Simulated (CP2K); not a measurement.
# C2H8B2ClN (SMILES CB(C)B(N)Cl) at AM1

Aim: the energy change on altering one bond length of C2H8B2ClN at AM1, from 2 runs. 

Program for the calculation: CP2K 2026.2.

3 further runs of the same task are left out: 1 that didn't finish, 2 set aside as unsound or not needed.

### Step 1. The system as given

C2H8B2ClN has 14 atoms, charge 0, and is taken as a singlet. SMILES: `CB(C)B(N)Cl`. Geometry: a rough force-field guess.

Bond lengths: C1–B2 1.590 Å, B2–C3 1.572 Å, B2–B4 1.654 Å, B4–N5 1.506 Å, B4–Cl6 1.907 Å, C1–H7 1.062 Å, C1–H8 1.106 Å, C1–H9 1.178 Å, C3–H10 1.130 Å, C3–H11 1.077 Å, C3–H12 1.143 Å, N5–H13 1.017 Å, N5–H14 1.028 Å. Some angles: C1–B2–C3 118.5°, C1–B2–B4 124.0°, C3–B2–B4 117.5°, B2–B4–N5 124.0°, B2–B4–Cl6 118.1°, N5–B4–Cl6 117.6°, B2–C1–H7 113.8°, B2–C1–H8 106.9°, B2–C1–H9 109.2°, B2–C3–H10 109.7°.

### Step 2. A single-point energy at AM1

Contents of qs.inp:

```
&GLOBAL
    PROJECT_NAME qs
    RUN_TYPE ENERGY
    PRINT_LEVEL MEDIUM
&END GLOBAL

&FORCE_EVAL
    METHOD Quickstep
    &DFT
        CHARGE 0
        MULTIPLICITY 1
        ! Quickstep
        &QS
            METHOD AM1
            EPS_DEFAULT 1.0E-10
            &SE
                &COULOMB
                    CUTOFF [angstrom] 50
                    RC_RANGE [angstrom] 0
                &END COULOMB
                &EXCHANGE
                    CUTOFF [angstrom] 50
                    RC_RANGE [angstrom] 0
                &END EXCHANGE
            &END SE
        &END QS
        ! no periodic images
        &POISSON
            PERIODIC NONE
            POISSON_SOLVER ANALYTIC
        &END POISSON
        ! SCF settings
        &SCF
            SCF_GUESS ATOMIC
            EPS_SCF 1.0E-06
            MAX_SCF 150
            &DIAGONALIZATION
                ALGORITHM STANDARD
            &END DIAGONALIZATION
            &MIXING
                METHOD DIRECT_P_MIXING
                ALPHA 0.4
            &END MIXING
        &END SCF
        &PRINT
            &MOMENTS
                PERIODIC F
                REFERENCE COM
                MAX_MOMENT 1
            &END MOMENTS
            &MO ON
                ENERGIES T
                OCCUPATION_NUMBERS T
                NDIGITS 6
                &EACH
                    QS_SCF 0
                &END EACH
                ADD_LAST NUMERIC
            &END MO
            &HIRSHFELD OFF
            &END HIRSHFELD
        &END PRINT
    &END DFT
    &SUBSYS
        ! vacuum box
        &CELL
            ABC [angstrom] 14.2 13.7 15
            PERIODIC NONE
        &END CELL
        &COORD
            UNIT bohr
            C     -1.2804784    -0.6999546     3.3569095
            B     -0.1521230    -0.2347040     0.6105705
            C      2.1767755    -1.8598685    -0.2602153
            B     -1.2269992     1.9241191    -1.3764765
            N     -0.2262002     2.2960172    -4.0152901
            Cl    -4.1265949     3.8316087    -0.4057242
            H     -0.2915847    -2.0883363     4.4151561
            H     -3.3021074    -1.1669059     3.1106782
            H     -1.2776438     1.2192513     4.4829973
            H      3.8497501    -0.5841143    -0.6215309
            H      1.7366583    -2.9721612    -1.9061667
            H      2.8466834    -3.1666141     1.3237532
            H     -0.3694415     0.6272001    -4.9569406
            H      1.6185504     2.8192824    -3.7031073
        &END COORD
        &TOPOLOGY
            &CENTER_COORDINATES
            &END CENTER_COORDINATES
        &END TOPOLOGY
    &END SUBSYS
&END FORCE_EVAL
```

Run with:

```console
$ OMP_NUM_THREADS=1 cp2k.psmp -i qs.inp -o qs.out
```

The log of the run, cut to the lines that bear on the results:

```text
CP2K| version string:                                       CP2K version 2026.2
[...]
 GLOBAL| Method name                                                        CP2K
[...]
 GLOBAL| Run type                                                         ENERGY
[...]
                             - Atoms:                                         14
[...]
                             - Spherical basis functions:                     32
[...]
 Number of electrons:                                                         34
[...]
     1 P_Mix/Diag. 0.40E+00    0.0     0.82983401       -30.9944741403 -3.10E+01
[...]
    17 DIIS/Diag.  0.22E-06    0.0     0.00000052       -39.9553638575 -1.77E-11
  *** SCF run converged in    17 steps ***
  Core-core repulsion energy [eV]:                           2530.65335604518259
  Core Hamiltonian energy [eV]:                             -1714.60149974295064
  Two-electron integral energy [eV]:                        -3806.58519871218641
  Electronic energy [eV]:                                   -3617.89409909904361
  Total energy [eV]:                                        -1087.24074305386125
  Atomic reference energy [eV]:                              1085.66582704448297
  Heat of formation [kcal/mol]:                               -36.31842884299189
[...]
 SE_DIPOLE| Moment [Debye]         -3.08472003       2.90257433      -0.60165642
 SE_DIPOLE| Derivative [a.u.]       0.00000000       0.00000000       0.00000000
 ENERGY| Total FORCE_EVAL ( QS ) energy [hartree]            -39.955363857465194
[...]
```

It took 1.6 s on 1 thread of Intel Xeon Platinum 8259CL at 2.50GHz (Skylake/Cascade Lake), shared host; peak memory 0.18 GiB.

### Step 3. The distorted shape, same level

Contents of job.inp:

```
&force_eval
  method QUICKSTEP
  &dft
    ! Quickstep
    &qs
      method AM1
      eps_default 1.0E-10
      &se
        &coulomb
          cutoff [angstrom] 50
          rc_range [angstrom] 0
        &end coulomb
        &exchange
          cutoff [angstrom] 50
          rc_range [angstrom] 0
        &end exchange
      &end se
    &end qs
    ! isolated system
    &poisson
      periodic NONE
      poisson_solver ANALYTIC
    &end poisson
    ! SCF settings
    &scf
      scf_guess ATOMIC
      eps_scf 1.0E-06
      max_scf 150
      &diagonalization
        algorithm STANDARD
      &end diagonalization
      &mixing
        method DIRECT_P_MIXING
        alpha 0.4
      &end mixing
    &end scf
    &print
      &moments
        periodic F
        reference COM
        max_moment 1
      &end moments
      &mo ON
        energies T
        occupation_numbers T
        ndigits 6
        &each
          qs_scf 0
        &end each
        add_last NUMERIC
      &end mo
      &hirshfeld OFF
      &end hirshfeld
    &end print
  &end dft
  &subsys
    &cell
      abc 14.2 13.7 15
      periodic NONE
    &end cell
    &coord
      UNIT bohr
      C     -1.2661543    -0.5330691     3.4510764
      B     -0.1377988    -0.0678185     0.7047375
      C      2.1910996    -1.6929830    -0.1660483
      B     -1.2126750     2.0910046    -1.2823096
      N     -0.2118761     2.4629027    -3.9211231
      Cl    -4.1122708     3.9984942    -0.3115573
      H     -0.2772606    -1.9214508     4.5093231
      H     -3.2877833    -1.0000204     3.2048451
      H     -1.2633197     1.3861368     4.5771642
      H      3.8640742    -0.4172289    -0.5273640
      H      1.7509824    -2.8052758    -1.8119998
      H      2.8610076    -2.9997286     1.4179201
      H     -0.3694415     0.6272001    -4.9569406
      H      1.6328745     2.9861679    -3.6089404
    &end coord
    &topology
      &center_coordinates
      &end center_coordinates
    &end topology
  &end subsys
&end force_eval
&global
  project job
  run_type ENERGY
  print_level MEDIUM
&end global
```

Run with:

```console
$ OMP_NUM_THREADS=1 cp2k.psmp job.inp > job.out
```

The log of the run, cut to the lines that bear on the results:

```text
CP2K| version string:                                       CP2K version 2026.2
[...]
 GLOBAL| Method name                                                        CP2K
[...]
 GLOBAL| Run type                                                         ENERGY
[...]
                             - Atoms:                                         14
[...]
                             - Spherical basis functions:                     32
[...]
 Number of electrons:                                                         34
[...]
     1 P_Mix/Diag. 0.40E+00    0.0     0.83033783       -31.0433228170 -3.10E+01
[...]
    17 DIIS/Diag.  0.23E-06    0.0     0.00000055       -39.9456650616 -2.26E-11
  *** SCF run converged in    17 steps ***
  Core-core repulsion energy [eV]:                           2525.60399050034403
  Core Hamiltonian energy [eV]:                             -1713.30799022682163
  Two-electron integral energy [eV]:                        -3798.54565134266340
  Electronic energy [eV]:                                   -3612.58081589815311
  Total energy [eV]:                                        -1086.97682539780908
  Atomic reference energy [eV]:                              1085.66582704448297
  Heat of formation [kcal/mol]:                               -30.23234262971915
[...]
 SE_DIPOLE| Moment [Debye]         -3.07859231       2.94470436      -0.54319723
 SE_DIPOLE| Derivative [a.u.]       0.00000000       0.00000000       0.00000000
 ENERGY| Total FORCE_EVAL ( QS ) energy [hartree]            -39.945665061643439
[...]
```

It took 1.4 s on 1 thread of Intel Xeon Platinum 8259CL at 2.50GHz (Skylake/Cascade Lake), shared host; peak memory 0.18 GiB.

### Step 4. What came out

Level: AM1.

```
                                                          quantity           value
                                         first shape: total energy    -39.95536 Eh
                                        first shape: dipole moment          4.28 D
                                          first shape: HOMO energy        -9.73 eV
                                    first shape: heat of formation  -36.3 kcal/mol
                                     distorted shape: total energy    -39.94567 Eh
                                    distorted shape: dipole moment          4.29 D
                                      distorted shape: HOMO energy        -9.70 eV
                                distorted shape: heat of formation  -30.2 kcal/mol
energy change with the N5–H13 bond stretched from 1.017 to 1.118 Å        0.264 eV
```

With the N5–H13 bond stretched from 1.017 to 1.118 Å the energy rises by 0.26 eV (6.1 kcal/mol). The first shape isn't relaxed at this level, so the change isn't measured from a minimum.
